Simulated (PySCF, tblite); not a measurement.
**C3H14BNSi3: geometry, infrared bands and NMR shifts**

Wanted: the infrared bands and NMR shifts of C3H14BNSi3 (`CB[Si@H]1NCC[SiH2][SiH2]1`), by calculation.

The runs use tblite 0.8.0 and PySCF 2.14.0, with density-fitted response routines of our own; the level of theory stands in each step. All values are computed, except where a source is named. Atoms are numbered from 0 throughout.

### Step 1. The molecule as given

22 atoms, charge 0, multiplicity 1; geometry from: force field or distance geometry start.

Bonds of the start (Å): C0–B1 1.60, B1–Si2 1.94, Si2–N3 1.78, N3–C4 1.46, C4–C5 1.53, C5–Si6 1.87, Si6–Si7 2.24, Si7–Si2 2.20, C0–H8 1.09, C0–H9 1.12, C0–H10 1.12, B1–H11 1.20, Si2–H12 1.48, N3–H13 1.04, C4–H14 1.09, C4–H15 1.12, C5–H16 1.11, C5–H17 1.10, Si6–H18 1.47, Si6–H19 1.45, Si7–H20 1.46, Si7–H21 1.48.

### Step 2. Optimising the geometry with GFN2-xTB

What the job is given:

```
{"job": {"kind": "relax", "xc": "GFN2-xTB", "basis": "xTB"}, "charge": 0, "multiplicity": 1}
C     -2.999100    -0.735700    -0.454300
B     -2.558700     0.660500     0.187200
Si    -0.712400     1.059300     0.640400
N     -0.027600    -0.354100     1.480900
C      1.417900    -0.212500     1.363500
C      1.962900    -1.165400     0.299900
Si     1.987000    -0.251000    -1.335500
Si     0.594200     1.486700    -1.076100
H     -2.240700    -1.109200    -1.147400
H     -4.010000    -0.582200    -0.915300
H     -3.192500    -1.426500     0.406100
H     -3.371500     1.113300     0.939800
H     -0.676800     2.217100     1.554600
H     -0.317200    -1.197700     0.942900
H      1.919700    -0.339900     2.327100
H      1.662900     0.814800     0.990300
H      2.990600    -1.421200     0.625700
H      1.306000    -2.043400     0.215500
H      3.361800     0.189000    -1.594200
H      1.538200    -1.110500    -2.418200
H     -0.099700     1.798900    -2.320100
H      1.454800     2.629200    -0.713500
```

The run is started by

```bash
$ OMP_NUM_THREADS=1 python probes_run.py task.json out
```

The driver reads the jobs from task.json and runs them one after another.

The log of the run:

```text
step      E/eV     max force
  0    -620.97461    2.621
  1    -621.27752    1.533
  2    -621.53380    0.855
  3    -621.66254    0.953
  4    -621.79041    0.989
  5    -621.88328    0.600
  6    -621.94007    0.625
  7    -621.98432    0.577
  8    -622.02471    0.577
  9    -622.07164    0.573
 10    -622.11493    0.427
 11    -622.14442    0.315
 12    -622.15715    0.203
 13    -622.16436    0.202
 14    -622.17311    0.189
 15    -622.18190    0.241
 16    -622.19078    0.270
 17    -622.19941    0.223
 18    -622.20774    0.210
 19    -622.21603    0.215
 20    -622.22441    0.225
 21    -622.23082    0.182
 22    -622.23508    0.140
 23    -622.23803    0.123
 24    -622.24044    0.118
 25    -622.24265    0.093
 26    -622.24473    0.088
 27    -622.24668    0.117
 28    -622.24847    0.104
 29    -622.24993    0.085
 30    -622.25109    0.081
 31    -622.25210    0.080
 32    -622.25303    0.085
 33    -622.25391    0.062
 34    -622.25475    0.067
 35    -622.25553    0.064
 36    -622.25625    0.056
 37    -622.25696    0.067
 38    -622.25771    0.070
 39    -622.25853    0.077
 40    -622.25944    0.073
 41    -622.26041    0.068
 42    -622.26143    0.068
 43    -622.26251    0.076
 44    -622.26375    0.105
 45    -622.26527    0.109
 46    -622.26699    0.086
 47    -622.26848    0.078
 48    -622.26948    0.073
 49    -622.27017    0.063
 50    -622.27077    0.055
 51    -622.27143    0.057
 52    -622.27213    0.056
 53    -622.27272    0.047
 54    -622.27313    0.047
 55    -622.27347    0.039
 56    -622.27381    0.050
 57    -622.27416    0.041
 58    -622.27447    0.040
 59    -622.27469    0.033
 60    -622.27489    0.031
 61    -622.27511    0.046
 62    -622.27534    0.048
 63    -622.27553    0.034
 64    -622.27565    0.027
 65    -622.27575    0.020
 66    -622.27583    0.027
 67    -622.27592    0.025
 68    -622.27600    0.020
 69    -622.27607    0.019
 70    -622.27615    0.022
 71    -622.27625    0.025
 72    -622.27637    0.040
 73    -622.27650    0.047
 74    -622.27662    0.039
 75    -622.27672    0.023
 76    -622.27684    0.032
 77    -622.27701    0.045
 78    -622.27721    0.045
 79    -622.27741    0.036
 80    -622.27757    0.029
 81    -622.27771    0.029
 82    -622.27789    0.037
 83    -622.27813    0.043
 84    -622.27840    0.039
 85    -622.27867    0.034
 86    -622.27895    0.047
 87    -622.27931    0.071
 88    -622.27973    0.076
 89    -622.28026    0.059
 90    -622.28078    0.047
 91    -622.28140    0.064
 92    -622.28175    0.067
 93    -622.28261    0.056
 94    -622.28313    0.072
 95    -622.28364    0.045
 96    -622.28399    0.087
 97    -622.28448    0.055
 98    -622.28524    0.040
 99    -622.28564    0.038
100    -622.28593    0.042
101    -622.28619    0.044
102    -622.28649    0.055
103    -622.28665    0.054
104    -622.28690    0.032
105    -622.28704    0.029
106    -622.28715    0.029
107    -622.28726    0.025
108    -622.28740    0.024
109    -622.28751    0.022
110    -622.28761    0.020
111    -622.28769    0.022
112    -622.28776    0.020
113    -622.28784    0.022
114    -622.28794    0.022
115    -622.28804    0.019
116    -622.28814    0.019
117    -622.28822    0.017
118    -622.28830    0.024
119    -622.28839    0.019
120    -622.28848    0.018
121    -622.28856    0.018
122    -622.28863    0.019
123    -622.28873    0.021
124    -622.28886    0.028
125    -622.28902    0.025
126    -622.28914    0.018
127    -622.28924    0.023
128    -622.28930    0.020
129    -622.28937    0.016
130    -622.28942    0.014
131    -622.28948    0.016
132    -622.28955    0.023
133    -622.28964    0.028
134    -622.28970    0.023
135    -622.28976    0.014
136    -622.28981    0.019
137    -622.28987    0.029
138    -622.28995    0.031
139    -622.29003    0.022
140    -622.29013    0.022
141    -622.29022    0.019
142    -622.29030    0.019
143    -622.29035    0.016
144    -622.29038    0.011
145    -622.29041    0.010
146    -622.29044    0.017
147    -622.29049    0.023
148    -622.29056    0.024
149    -622.29064    0.022
150    -622.29075    0.026
151    -622.29089    0.031
152    -622.29106    0.031
153    -622.29123    0.030
154    -622.29139    0.027
155    -622.29157    0.028
156    -622.29181    0.037
157    -622.29213    0.050
158    -622.29246    0.051
159    -622.29271    0.040
160    -622.29297    0.037
161    -622.29326    0.037
162    -622.29385    0.059
163    -622.29445    0.060
164    -622.29516    0.049
165    -622.29580    0.059
166    -622.29636    0.063
167    -622.29701    0.061
168    -622.29759    0.052
169    -622.29817    0.043
170    -622.29876    0.065
171    -622.29935    0.061
172    -622.29976    0.048
173    -622.30007    0.040
174    -622.30046    0.040
175    -622.30085    0.035
176    -622.30110    0.037
177    -622.30144    0.032
178    -622.30178    0.035
179    -622.30205    0.028
180    -622.30223    0.022
181    -622.30234    0.023
182    -622.30243    0.023
183    -622.30253    0.022
184    -622.30267    0.022
185    -622.30278    0.022
186    -622.30290    0.024
187    -622.30298    0.019
188    -622.30303    0.013
189    -622.30306    0.010
190    -622.30309    0.010
191    -622.30313    0.012
192    -622.30317    0.016
193    -622.30322    0.014
194    -622.30326    0.013
195    -622.30329    0.011
196    -622.30331    0.013
197    -622.30334    0.015
198    -622.30336    0.012
199    -622.30338    0.010
```

Along the way: (not every step is listed)

| step | energy from step 0 (eV) | largest force (eV/Å) |
| --- | --- | --- |
| 0 | 0.0000 | 2.6208 |
| 1 | -0.3029 | 1.5326 |
| 2 | -0.5592 | 0.8555 |
| 3 | -0.6879 | 0.9528 |
| 4 | -0.8158 | 0.9890 |
| 5 | -0.9087 | 0.5997 |
| 6 | -0.9655 | 0.6246 |
| 7 | -1.0097 | 0.5772 |
| 8 | -1.0501 | 0.5774 |
| 26 | -1.2701 | 0.0883 |
| 44 | -1.2891 | 0.1045 |
| 62 | -1.3007 | 0.0484 |
| 80 | -1.3030 | 0.0291 |
| 98 | -1.3106 | 0.0400 |
| 116 | -1.3135 | 0.0190 |
| 134 | -1.3151 | 0.0227 |
| 152 | -1.3165 | 0.0313 |
| 170 | -1.3242 | 0.0651 |
| 188 | -1.3284 | 0.0135 |
| 194 | -1.3287 | 0.0131 |
| 195 | -1.3287 | 0.0114 |
| 196 | -1.3287 | 0.0130 |
| 197 | -1.3287 | 0.0148 |
| 198 | -1.3288 | 0.0117 |
| 199 | -1.3288 | 0.0103 |

Close pairs (by a distance rule), those that changed most:

| bond | before (Å) | after (Å) | change (Å) |
| --- | --- | --- | --- |
| Si2–Si7 | 2.199 | 2.357 | +0.158 |
| Si6–Si7 | 2.242 | 2.319 | +0.077 |
| Si2–N3 | 1.781 | 1.736 | -0.046 |
| C5–Si6 | 1.874 | 1.912 | +0.039 |
| N3–H13 | 1.042 | 1.008 | -0.034 |
| C0–H9 | 1.122 | 1.091 | -0.030 |
| C0–H10 | 1.120 | 1.091 | -0.029 |
| C4–H15 | 1.120 | 1.093 | -0.027 |

The final coordinates are the input of the step that follows.

### Step 3. Harmonic vibrations with GFN2-xTB

What the job is given:

```
{"job": {"kind": "ir", "xc": "GFN2-xTB", "basis": "xTB"}, "charge": 0, "multiplicity": 1}
C     -3.268404    -0.636465    -0.052397
B     -2.633987     0.742842     0.356348
Si    -0.732075     1.017647     0.623173
N      0.038496    -0.384256     1.296861
C      1.466938    -0.559448     1.379475
C      2.107311    -1.132797     0.106177
Si     2.337365     0.144657    -1.298387
Si     0.410807     1.430981    -1.396309
H     -2.575754    -1.474124    -0.113998
H     -3.767952    -0.553090    -1.019200
H     -4.055715    -0.914722     0.650336
H     -3.362191     1.664677     0.385405
H     -0.312579     2.088065     1.563293
H     -0.434315    -1.272103     1.231988
H      1.683920    -1.227842     2.223669
H      1.907410     0.413579     1.613291
H      3.078063    -1.553177     0.372995
H      1.495709    -1.972293    -0.233240
H      3.545754     0.912655    -0.955313
H      2.704561    -0.631298    -2.494834
H     -0.382222     1.072435    -2.590086
H      0.738449     2.843464    -1.650095
```

The log of the run:

```text
mode    cm-1     km/mol
  1     -23.5      2.68
  2      28.8      0.19
  3      48.5      0.18
  4      81.2      0.13
  5     119.3      1.81
  6     133.3      1.66
  7     174.2      5.34
  8     229.7     13.50
  9     269.6      4.62
 10     300.6     21.23
 11     336.0     14.83
 12     379.2      4.99
 13     387.3      7.66
 14     414.0     80.64
 15     449.8      2.86
 16     454.5     65.57
 17     506.7      0.64
 18     551.7    456.61
 19     579.6     50.18
 20     586.1    103.37
 21     603.7      3.58
 22     640.1     94.32
 23     644.0      6.29
 24     689.9     40.64
 25     715.1    124.46
 26     758.5    153.84
 27     762.1     71.36
 28     802.0     34.47
 29     806.5    207.09
 30     839.6    200.94
 31     854.4     46.17
 32     975.1     16.46
 33    1017.1     32.81
 34    1023.8     24.94
 35    1101.5     40.46
 36    1131.5    175.63
 37    1149.6     57.71
 38    1211.4      6.70
 39    1295.0      4.14
 40    1339.4      6.01
 41    1376.9     50.00
 42    1383.5     31.19
 43    1483.8      1.51
 44    1487.5      0.38
 45    1495.8      8.16
 46    1501.3      0.93
 47    2050.1    265.37
 48    2110.3    264.79
 49    2151.0    175.34
 50    2165.9    715.76
 51    2174.9    220.02
 52    2608.4    156.38
 53    2882.3     85.12
 54    2950.2      6.98
 55    2958.9     87.56
 56    2976.0     37.20
 57    2978.5     15.83
 58    2996.5     30.54
 59    3016.2     28.14
 60    3452.2      3.27
```

The strongest bands and the atoms that carry them (share of the mass-weighted mode):

| cm⁻¹ | km/mol | atoms |
| --- | --- | --- |
| 552 | 456.6 | H12 40 %, H21 22 %, H20 13 % |
| 806 | 207.1 | H19 39 %, H18 36 % |
| 840 | 200.9 | H20 40 %, H21 37 % |
| 1132 | 175.6 | B1 42 %, H11 36 % |
| 2050 | 265.4 | H12 95 % |
| 2110 | 264.8 | H20 91 % |
| 2166 | 715.8 | H19 50 %, H21 25 %, H18 20 % |
| 2175 | 220.0 | H18 68 %, H19 28 % |

### Step 4. NMR shieldings: PBE0/pcSseg-1

Same as in step 3 but for these lines:

```diff
@@ -1,2 +1,2 @@
-{"job": {"kind": "ir", "xc": "GFN2-xTB", "basis": "xTB"}, "charge": 0, "multiplicity": 1}
+{"job": {"kind": "nmr", "xc": "PBE0", "basis": "pcSseg-1"}, "charge": 0, "multiplicity": 1}
 C     -3.268404    -0.636465    -0.052397
```

Level: GIAO PBE0/pcSseg-1 NMR shielding, non-relativistic, gas phase.

The log of the run:

```text
coarse grid: 18960 points
cycle   1  E = -1070.0410598516  dE =  5.207e-01  |g| = 5.182e-01  |ddm| = 4.164e+00
cycle   2  E = -1069.9983891340  dE =  4.267e-02  |g| = 6.685e-01  |ddm| = 1.395e+00
cycle   3  E = -1070.1067935235  dE = -1.084e-01  |g| = 8.586e-02  |ddm| = 9.732e-01
cycle   4  E = -1070.1083684890  dE = -1.575e-03  |g| = 3.234e-02  |ddm| = 1.438e-01
cycle   5  E = -1070.1086098033  dE = -2.413e-04  |g| = 7.099e-03  |ddm| = 3.689e-02
cycle   6  E = -1070.1086233324  dE = -1.353e-05  |g| = 1.874e-03  |ddm| = 1.267e-02
cycle   7  E = -1070.1086242260  dE = -8.935e-07  |g| = 4.623e-04  |ddm| = 2.444e-03
final grid: 166816 points
cycle   8  E = -1070.1492457558  dE = -3.674e-05  |g| = 8.663e-03  |ddm| = 2.841e-02
cycle   9  E = -1070.1492330935  dE =  1.266e-05  |g| = 1.123e-02  |ddm| = 2.176e-02
cycle  10  E = -1070.1492644425  dE = -3.135e-05  |g| = 1.048e-03  |ddm| = 1.338e-02
cycle  11  E = -1070.1492646843  dE = -2.418e-07  |g| = 3.014e-04  |ddm| = 1.602e-03
cycle  12  E = -1070.1492647036  dE = -1.930e-08  |g| = 6.035e-05  |ddm| = 3.183e-04
cycle  13  E = -1070.1492647045  dE = -9.090e-10  |g| = 2.288e-05  |ddm| = 1.015e-04
converged SCF energy = -1070.1492647045

GIAO shielding tensors (ppm)
atom      isotropic    diamagn.    paramagn.     s11        s22        s33       span
  0 C      167.471     252.596     -85.125    131.351    171.902    199.159     67.807
  1 B       -8.689     196.189    -204.878   -117.424    -46.665    138.022    255.446
  2 Si     396.344     882.051    -485.706    337.684    369.698    481.651    143.966
  3 N      255.647     327.203     -71.556    200.726    230.092    336.124    135.398
  4 C      142.258     243.451    -101.193    123.461    141.460    161.853     38.393
  5 C      174.796     251.632     -76.836    141.267    186.783    196.338     55.071
  6 Si     426.029     879.682    -453.653    401.909    412.258    463.922     62.013
  7 Si     501.335     881.782    -380.447    473.290    501.839    528.876     55.586
  8 H       29.573      34.475      -4.902     25.900     29.528     33.289      7.389
  9 H       30.165      28.692       1.473     26.111     28.355     36.030      9.919
 10 H       30.287      27.395       2.892     25.792     28.383     36.686     10.894
 11 H       21.864      29.968      -8.103     12.143     26.120     27.330     15.186
 12 H       25.757      30.036      -4.279     21.235     24.866     31.169      9.934
 13 H       32.559      36.437      -3.878     23.281     30.815     43.581     20.300
 14 H       28.062      29.153      -1.091     21.460     27.753     34.972     13.513
 15 H       29.035      30.895      -1.859     25.541     28.505     33.060      7.519
 16 H       30.674      29.432       1.242     26.034     27.982     38.006     11.972
 17 H       31.364      32.323      -0.959     28.013     29.548     36.531      8.518
 18 H       27.449      29.061      -1.613     24.087     25.368     32.891      8.804
 19 H       27.393      28.659      -1.267     23.803     24.885     33.489      9.686
 20 H       28.706      30.583      -1.876     25.473     26.527     34.120      8.647
 21 H       28.700      29.836      -1.136     25.170     25.503     35.427     10.258
```

Run time: 3 min. Hardware: 1 thread of Intel Xeon at 2.50GHz, shared host; peak memory 1 GiB.

The references, computed at this level on geometries of the same kind, shield at (ppm): ¹H TMS 31.72, ¹³C TMS 186.9, ²⁹Si TMS 349.2, ¹⁵N NH3 267.7, ¹¹B BF3·OEt2 100.1. Their shielding less the atom's gives the shift. The references are single molecules in the gas phase, so shifts against H2O, NH3, PH3, H3PO4 or CFCl3 are not on the usual liquid scales and can be off by tens of ppm. Atoms listed in one row are averaged.

| atoms | environment | σ (ppm) | δ (ppm) | δ scaled to CDCl3 |
| --- | --- | --- | --- | --- |
| C4 | sp3 CH2 bonded to N | 142.3 | 44.7 | 41.7 |
| C0 | methyl carbon bonded to B | 167.5 | 19.5 | 17.1 |
| C5 | sp3 CH2 bonded to Si | 174.8 | 12.1 | 9.9 |
| H11 | hydrogen on a boron bonded to C, Si | 21.86 | 9.85 | – |
| H12 | hydrogen on a silicon bonded to B, N, Si, in a 6-membered ring | 25.76 | 5.96 | – |
| H19 | hydrogen on a silicon bonded to C, Si, in a 6-membered ring | 27.39 | 4.32 | – |
| H18 | hydrogen on a silicon bonded to C, Si, in a 6-membered ring | 27.45 | 4.27 | – |
| H14 | hydrogen on an sp3 CH2 bonded to N | 28.06 | 3.66 | 3.55 |
| H21 | hydrogen on a silicon bonded to 2 Si, in a 6-membered ring | 28.70 | 3.02 | – |
| H20 | hydrogen on a silicon bonded to 2 Si, in a 6-membered ring | 28.71 | 3.01 | – |
| H15 | hydrogen on an sp3 CH2 bonded to N | 29.04 | 2.68 | 2.63 |
| H8, H9, H10 | hydrogen on a methyl carbon bonded to B | 30.01 | 1.71 | 1.72 |
| H16 | hydrogen on an sp3 CH2 bonded to Si | 30.67 | 1.04 | 1.09 |
| H17 | hydrogen on an sp3 CH2 bonded to Si | 31.36 | 0.35 | 0.44 |
| H13 | hydrogen on a nitrogen bonded to C, Si, in a 6-membered ring | 32.56 | -0.84 | – |
| B1 | boron bonded to C, Si, H | -8.7 | 108.8 | – |
| Si2 | silicon bonded to B, N, Si, H, in a 6-membered ring | 396.3 | -47.2 | – |
| Si6 | silicon bonded to C, Si, 2 H, in a 6-membered ring | 426.0 | -76.9 | – |
| Si7 | silicon bonded to 2 Si, 2 H, in a 6-membered ring | 501.3 | -152.2 | – |
| N3 | nitrogen bonded to C, Si, H, in a 6-membered ring | 255.6 | 12.1 | – |

The scaled column applies a straight-line fit of computed shieldings to shifts measured in CDCl3 (root-mean-square error 0.16 ppm for H, 1.9 ppm for C).

The run also stored atomic charges by several schemes (e):

| atoms | Mulliken | IAO | Hirshfeld | ESP fit |
| --- | --- | --- | --- | --- |
| C0 | -0.51 | -0.56 | -0.19 | -0.62 |
| B1 | -0.02 | -0.07 | 0.10 | 0.51 |
| Si2 | 0.45 | 0.62 | 0.23 | 0.01 |
| N3 | -0.67 | -0.67 | -0.25 | -0.61 |
| C4 | -0.03 | -0.13 | -0.02 | 0.01 |
| C5 | -0.51 | -0.54 | -0.17 | -0.17 |
| Si6 | 0.36 | 0.46 | 0.24 | 0.26 |
| Si7 | -0.05 | 0.09 | 0.13 | 0.20 |

Mayer bond orders: C0–B1 1.06, B1–Si2 0.98, Si2–N3 0.95, N3–C4 0.98, C4–C5 1.02, C5–Si6 0.90, Si6–Si7 0.88, Si7–Si2 0.82.

Ring of atoms Si2, N3, C4, C5, Si6, Si7: NICS(0) -0.1, NICS(1) -0.9, NICS(1)zz 5.1 ppm (means of both faces).

Orbitals, density, ELF and potential are computed afterwards from the orbital file.

Frontier orbitals at PBE0/pcSseg-1, with the share of their density that lies nearest to each atom:

| orbital | energy (eV) | lies on |
| --- | --- | --- |
| HOMO | -6.25 | N3 48 %; Si7 11 %; Si2 7 % |
| LUMO | -2.16 | B1 51 %; H11 11 %; Si2 8 % |

ELF in a plane through or near 6 of the atoms.

Ten even steps from ' ' (0.00) to '@' (1.00):
```
                                                        
                                                        
                                                        
                                                        
                                                        
            ....            ::::                        
          ++@@@@**::..    ::%%%%..  ..    ==##==        
          %%@@@@@@****==  ::%%##    ##++--@@@@@@++      
          ==@@@@##::++++  ..--..  ::%%%%**@@@@@@**      
              ==####**--    ..      **++**==##==..      
            ..::..::++--            --**##%%**..        
          ::==..**##..##++::::..    ..::==**++          
          ::==--    ##@@**--++--                        
          ....::::==%%##==##@@@@++                      
                ..::----++@@@@@@%%::                    
                      ..--%%@@@@##..                    
                          ..::::                        
                                                        
                                                        
                                                        
```
The map spans 13.3 Å across and 11.5 Å up, centred on the molecule. Atoms in the plane (x, y in Å): C0 (3.2, 0.3), C5 (-2.1, 0.9), Si6 (-2.4, -1.0), H10 (4.0, 1.0), H16 (-3.1, 1.4), H20 (0.3, -2.6).

On the surface of density 0.002 e/bohr³ the electrostatic potential runs from -0.89 V near N3 to 1.41 V near H13.

### Step 5. Results

| quantity | value |
| --- | --- |
| strongest single infrared mode (GFN2-xTB) | 2166 cm⁻¹, 716 km/mol |
| zero-point energy (GFN2-xTB) | 100.9 kcal/mol |
| ¹³C shifts against TMS (PBE0/pcSseg-1) | 44.7, 19.5, 12.1 ppm |
| ¹H shifts against TMS (PBE0/pcSseg-1, means over atoms taken as alike) | 9.85, 5.96, 4.32, 4.27, 3.66, 3.02, 3.01, 2.68, 1.71, 1.04, 0.35, -0.84 ppm |
| ¹¹B shifts against BF3·OEt2 (PBE0/pcSseg-1) | 108.8 ppm |
| ²⁹Si shifts against TMS (PBE0/pcSseg-1) | -47.2, -76.9, -152.2 ppm |
| ¹⁵N shifts against NH3 (PBE0/pcSseg-1) | 12.1 ppm |
| surface potential, least and greatest | -0.89 V and 1.41 V |

**Reading.** The optimisation took 199 steps and gained 1.329 eV; among the close pairs (by a distance rule), Si2–Si7 changed most, from 2.199 to 2.357 Å. The lowest mode is imaginary (24i cm⁻¹), so the xTB geometry is not a minimum. The strongest single mode, at 2166 cm⁻¹, is spread over several atoms, H19, H21, H18 among them. Unscaled tight-binding wavenumbers are off by several per cent, some by more. Its intensities can rank the bands wrongly. The most deshielded carbon is C4 (sp3 CH2 bonded to N), at 44.7 ppm: pulled downfield by the heteroatom. At PBE0/pcSseg-1: The largest span, 255 ppm, is at B1, where the paramagnetic term is -205 ppm. At PBE0/pcSseg-1, counted by nearest atom on the grid, the HOMO lies on N3 48 %; Si7 11 %, the LUMO on B1 51 %; H11 11 %.
